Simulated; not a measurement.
# AlFH5NOSi: molecular dynamics, part 3 of 3

The plan is to follow the molecule's vibrations and see whether its bonds hold. The start is relaxed first. Runs: 166 steps of 0.25 fs at constant energy, with velocities drawn for 2000 K; 166 steps of 0.5 fs at constant energy, with velocities drawn for 3000 K; 166 steps of 0.5 fs at constant energy, with velocities drawn for 300 K.

RKS B3LYP/STO-3G. Earlier steps stand in the parts before.

## 12. Run 3

166 steps of 0.5 fs at constant energy, with velocities drawn for 300 K, from the relaxed start.

input.yaml

```yaml
crystal:
  periodic: [false, false, false]
  atoms:
    - { symbol: Al, position_ang: [-0.111501, 0.120892, -0.125469] }
    - { symbol: "N", position_ang: [0.058044, -0.511849, 1.4779] }
    - { symbol: H, position_ang: [-0.595896, -0.325893, 2.259573] }
    - { symbol: H, position_ang: [0.81461, -1.132158, 1.818235] }
    - { symbol: O, position_ang: [0.985677, -0.21551, -1.363221] }
    - { symbol: Si, position_ang: [2.328027, -1.202373, -1.11896] }
    - { symbol: H, position_ang: [1.970486, -2.553404, -0.72029] }
    - { symbol: H, position_ang: [3.057648, -1.282169, -2.36603] }
    - { symbol: H, position_ang: [3.23094, -0.687299, -0.103404] }
    - { symbol: F, position_ang: [-1.374135, 1.088263, -0.483434] }
basis:
  gaussian: { orbitals: STO-3G }
hamiltonian:
  xc: b3lyp
md:
  timestep: 0.5
  n_steps: 166
  ensemble: nve
  temperature: 300.0
  initial_velocities: maxwell_boltzmann
  seed: 436069
```

Launch:

```sh
$ dft run input.yaml --threads 1 --pin off --max-ram 2048MiB --backend cpu --events-out ev --progress --plain --runs-dir out
```

What it wrote (excerpt; [...] marks lines left out):

```text
Warning: RAYON_NUM_THREADS=1 ignored (pool sized by the plan → 1); use --threads N
[...]
Functional definition: B3LYP
[...]
523 factors; integrals over basis functions are off by at most 1.1e-5 eV
[...]
mean field -20554.51318001 eV, -755.3644270158 hartree, gradient 2.3e-5 eV, S^2 0.000000; 0 other end points of the search recorded, 0 dependent functions left out
[...]
reference -20554.51336994 eV, -755.3644339958 hartree; 28, 28 occupied and 10, 10 virtual orbitals, 523 factors
[...]
md step    80: t =    40.00 fs  T =   135.1 K  F+E_penalty+E_count = -20554.34173080 eV  E_kin = 0.139691 eV  conserved = -20554.20203996 eV  (20 SCF iters)
md step    81: t =    40.50 fs  T =   139.9 K  F+E_penalty+E_count = -20554.34671020 eV  E_kin = 0.144670 eV  conserved = -20554.20203971 eV  (20 SCF iters)
md step    82: t =    41.00 fs  T =   149.0 K  F+E_penalty+E_count = -20554.35614516 eV  E_kin = 0.154063 eV  conserved = -20554.20208264 eV  (26 SCF iters)
```

## 13. More of the same log: dynamics from the start

The log, continued (excerpt; [...] marks lines left out):

```text
md step    83: t =    41.50 fs  T =   161.7 K  F+E_penalty+E_count = -20554.36934113 eV  E_kin = 0.167187 eV  conserved = -20554.20215434 eV  (26 SCF iters)
[...]
md step   104: t =    52.00 fs  T =    83.0 K  F+E_penalty+E_count = -20554.28781506 eV  E_kin = 0.085806 eV  conserved = -20554.20200905 eV  (24 SCF iters)
[...]
Atom 6 at     2.144632    -2.640370    -1.304472 Å, force    -0.141819     0.236660    -0.206092 eV/Å
Atom 7 at     3.201327    -0.763637    -2.244989 Å, force     0.705742     0.126268    -0.378955 eV/Å
Atom 8 at     2.917033    -1.039664     0.147662 Å, force     0.334028     0.097406    -0.357862 eV/Å
Atom 9 at    -1.348628     1.076480    -0.548216 Å, force     0.461546    -0.340499     0.250400 eV/Å
Dipole moment:     0.180270    -0.089773     0.227254 e Å
```

Run time: 5.4 min. Hardware: 1 thread of Arm Neoverse V2, shared host; peak memory 0.099 GiB.

## 14. The trajectory

One step in 9; energies are changes from step 0:

```tsv
time (fs)	T (K)	potential energy change (meV/atom)	total energy change (meV/atom)
0.0	300	0.0	0.00
4.5	149	15.7	0.09
9.0	115	19.2	0.08
13.5	158	14.8	0.06
18.0	218	8.5	0.02
22.5	106	20.2	0.10
27.0	164	14.1	0.05
31.5	140	16.5	0.04
36.0	130	17.6	0.05
40.5	140	16.6	0.09
45.0	234	6.9	0.02
49.5	117	19.0	0.06
54.0	114	19.3	0.07
58.5	169	13.7	0.07
63.0	199	10.4	0.02
67.5	108	20.0	0.07
72.0	146	16.0	0.06
76.5	146	15.9	0.05
81.0	141	16.5	0.03
83.0	141	16.5	0.05
```

time (fs), T (K) and a bar:
```
      0.0        300 ##############################
      3.5        172 ##########
      7.0        128 ####
     11.0        129 ####
     14.5        162 #########
     18.0        218 #################
     21.5        116 ##
     25.5        156 ########
     29.0        151 #######
     32.5        123 ###
     36.0        130 ####
     39.5        135 #####
     43.5        223 ##################
     47.0        169 ##########
     50.5        104 
     54.0        114 ##
     57.5        171 ##########
     61.5        187 #############
     65.0        142 ######
     68.5        119 ##
     72.0        146 ######
     76.0        154 ########
     79.5        105 
     83.0        141 ######
```

## 15. Frames from the trajectory

Positions (Å) and forces (eV/Å):

```xyz
10
time_fs=10.5 T=122 dE=0.1844
Al   -0.133    0.110   -0.121    0.751   -0.190   -0.670
N     0.032   -0.473    1.508    0.646   -0.226   -0.513
H    -0.671   -0.450    2.270    0.247   -0.077   -0.037
H     0.863   -1.060    1.758   -0.614    0.166    0.363
O     1.008   -0.246   -1.381   -1.342    1.044    1.131
Si    2.348   -1.198   -1.128    0.395   -0.901    0.453
H     1.892   -2.575   -0.904    0.365    0.240    0.242
H     3.074   -1.208   -2.345    0.376   -0.015   -0.788
H     3.373   -0.817   -0.133   -0.739   -0.069   -0.042
F    -1.376    1.101   -0.470   -0.086    0.027   -0.139
10
time_fs=21.0 T=131 dE=0.1756
Al   -0.134    0.096   -0.136   -0.630    0.334    0.763
N     0.033   -0.442    1.512    0.146   -0.796    1.068
H    -0.734   -0.512    2.225    0.006    0.426   -0.579
H     0.781   -1.058    1.920   -0.113    0.364   -0.689
O     0.970   -0.227   -1.340    1.544   -0.805   -0.455
Si    2.379   -1.216   -1.154   -1.756    0.213    1.610
H     2.037   -2.619   -0.879   -0.003    0.350   -0.322
H     3.087   -1.140   -2.377    0.638    0.084   -0.587
H     3.178   -0.857    0.038   -0.112    0.138   -0.755
F    -1.379    1.113   -0.463    0.279   -0.309   -0.054
10
time_fs=31.0 T=145 dE=0.1606
Al   -0.146    0.090   -0.129    0.642   -0.067   -0.050
N     0.035   -0.427    1.520   -0.606    0.321   -0.469
H    -0.848   -0.383    2.082    0.801   -0.387    0.430
H     0.764   -1.054    1.914   -0.495    0.015    0.217
O     1.000   -0.243   -1.317   -0.120   -0.264   -0.422
Si    2.366   -1.220   -1.169    0.044    0.807    0.194
H     2.131   -2.645   -1.014   -0.143    0.034    0.058
H     3.240   -1.044   -2.321   -0.309   -0.039    0.039
H     3.106   -0.719   -0.026    0.230   -0.343    0.140
F    -1.372    1.112   -0.460   -0.043   -0.078   -0.137
10
time_fs=41.5 T=162 dE=0.1438
Al   -0.140    0.084   -0.124    0.416    0.125   -0.613
N     0.010   -0.407    1.518   -0.140   -0.543    1.101
H    -0.722   -0.348    2.255   -0.289    0.468   -0.400
H     0.659   -1.106    1.915    0.585   -0.188   -0.370
O     1.019   -0.270   -1.316   -1.675    0.866    0.290
Si    2.356   -1.203   -1.171    1.670   -0.131   -1.083
H     2.090   -2.614   -1.133   -0.164   -0.388    0.101
H     3.232   -0.958   -2.345   -0.622   -0.174    0.560
H     3.173   -0.866   -0.045    0.205    0.018    0.603
F    -1.365    1.105   -0.464    0.013   -0.054   -0.190
10
time_fs=52.0 T=83 dE=0.2254
Al   -0.125    0.084   -0.129   -1.193    0.547    1.728
N    -0.011   -0.416    1.547    0.445    0.253   -1.948
H    -0.643   -0.152    2.303   -0.281   -0.075    0.625
H     0.665   -1.141    1.808    0.144   -0.351    0.778
O     0.965   -0.259   -1.309    1.663   -0.499   -0.661
Si    2.383   -1.197   -1.171   -1.230    0.131   -1.324
H     1.974   -2.580   -1.183    0.067   -0.331   -0.130
H     3.119   -0.917   -2.423    0.010   -0.149    0.878
H     3.163   -1.101    0.030    0.346    0.507    0.237
F    -1.357    1.095   -0.479    0.030   -0.033   -0.184
10
time_fs=62.0 T=194 dE=0.1097
Al   -0.138    0.099   -0.092    1.045   -0.405   -0.723
N    -0.006   -0.435    1.537    0.028   -0.058    0.149
H    -0.557   -0.035    2.299   -0.633    0.431    0.398
H     0.584   -1.147    1.980    0.564   -0.441   -0.208
O     0.978   -0.265   -1.326   -0.184    0.203    0.460
Si    2.373   -1.201   -1.183   -0.154   -0.099    0.245
H     1.990   -2.608   -1.298    0.282    0.162    0.183
H     3.272   -0.894   -2.271   -0.085    0.046   -0.205
H     3.190   -0.987    0.023   -0.461   -0.158   -0.184
F    -1.351    1.086   -0.503   -0.402    0.320   -0.116
10
time_fs=72.5 T=156 dE=0.1489
Al   -0.122    0.104   -0.074    0.418   -0.017   -1.084
N    -0.007   -0.457    1.558   -0.199    0.254   -0.207
H    -0.545    0.037    2.289   -0.048   -0.171    0.336
H     0.632   -1.143    1.991    0.101    0.027   -0.006
O     0.987   -0.262   -1.324   -0.974    0.176    0.255
Si    2.356   -1.203   -1.198    0.308   -0.390    1.839
H     2.182   -2.659   -1.289   -0.232    0.433    0.016
H     3.300   -0.851   -2.189    0.450    0.304   -0.821
H     3.019   -0.929    0.102   -0.223   -0.315   -0.583
F    -1.359    1.088   -0.532    0.397   -0.301    0.255
10
time_fs=83.0 T=141 dE=0.1650
Al   -0.095    0.109   -0.088   -1.458    0.551    1.319
N    -0.021   -0.461    1.580    0.271    0.024   -0.413
H    -0.548   -0.081    2.407    0.391   -0.282   -0.605
H     0.758   -1.084    1.908   -0.452    0.371    0.108
O     0.950   -0.254   -1.311    1.070   -0.791   -0.789
Si    2.355   -1.200   -1.192   -1.180    0.007    1.072
H     2.145   -2.640   -1.304   -0.142    0.237   -0.206
H     3.201   -0.764   -2.245    0.706    0.126   -0.379
H     2.917   -1.040    0.148    0.334    0.097   -0.358
F    -1.349    1.077   -0.548    0.462   -0.341    0.250
```

On run 3: The temperature starts at 300 K and averages 150 K in the second half, where it ranges from 82 to 237 K; a mean near half the start is what vibrations about a minimum give, since they share energy equally between motion and strain. The total energy strays from its start by at most 0.11 meV/atom, 0.7 % of the mean kinetic energy, so a step of 0.5 fs is short enough over this time. The bonding pattern survives the run.

## 16. Outcome

What follows sums up all 3 parts.

| quantity | value |
| --- | --- |
| relaxation of the start | 25 moves, 0.941 eV lower |
| run 1: length | 166 steps of 0.25 fs |
| run 1: temperature, first and last step | 2000 and 1139 K |
| run 1: temperature, second half | mean 877 K, from 449 to 1269 K |
| run 1: potential energy, second half | +116 meV/atom from this run's first step |
| run 1: largest change of the total energy | 0.65 meV/atom |
| run 1: bonds formed or broken | 0 |
| run 2: length | 166 steps of 0.5 fs |
| run 2: temperature, first and last step | 3000 and 2408 K |
| run 2: temperature, second half | mean 2166 K, from 1633 to 2708 K |
| run 2: potential energy, second half | +87 meV/atom from this run's first step |
| run 2: largest change of the total energy | 1.46 meV/atom |
| run 2: bonds formed or broken | 0 |
| run 3: length | 166 steps of 0.5 fs |
| run 3: temperature, first and last step | 300 and 141 K |
| run 3: temperature, second half | mean 150 K, from 82 to 237 K |
| run 3: potential energy, second half | +16 meV/atom from this run's first step |
| run 3: largest change of the total energy | 0.11 meV/atom |
| run 3: bonds formed or broken | 0 |

**Reading.** Mean temperatures of the second halves: 877 K, 2166 K, 150 K. No bond formed or broke in any run. 83 fs on 10 atoms is far too short and small for converged averages. The nuclei move classically, without zero-point motion, which matters most for hydrogen. The basis is very small, so the numbers are rough.
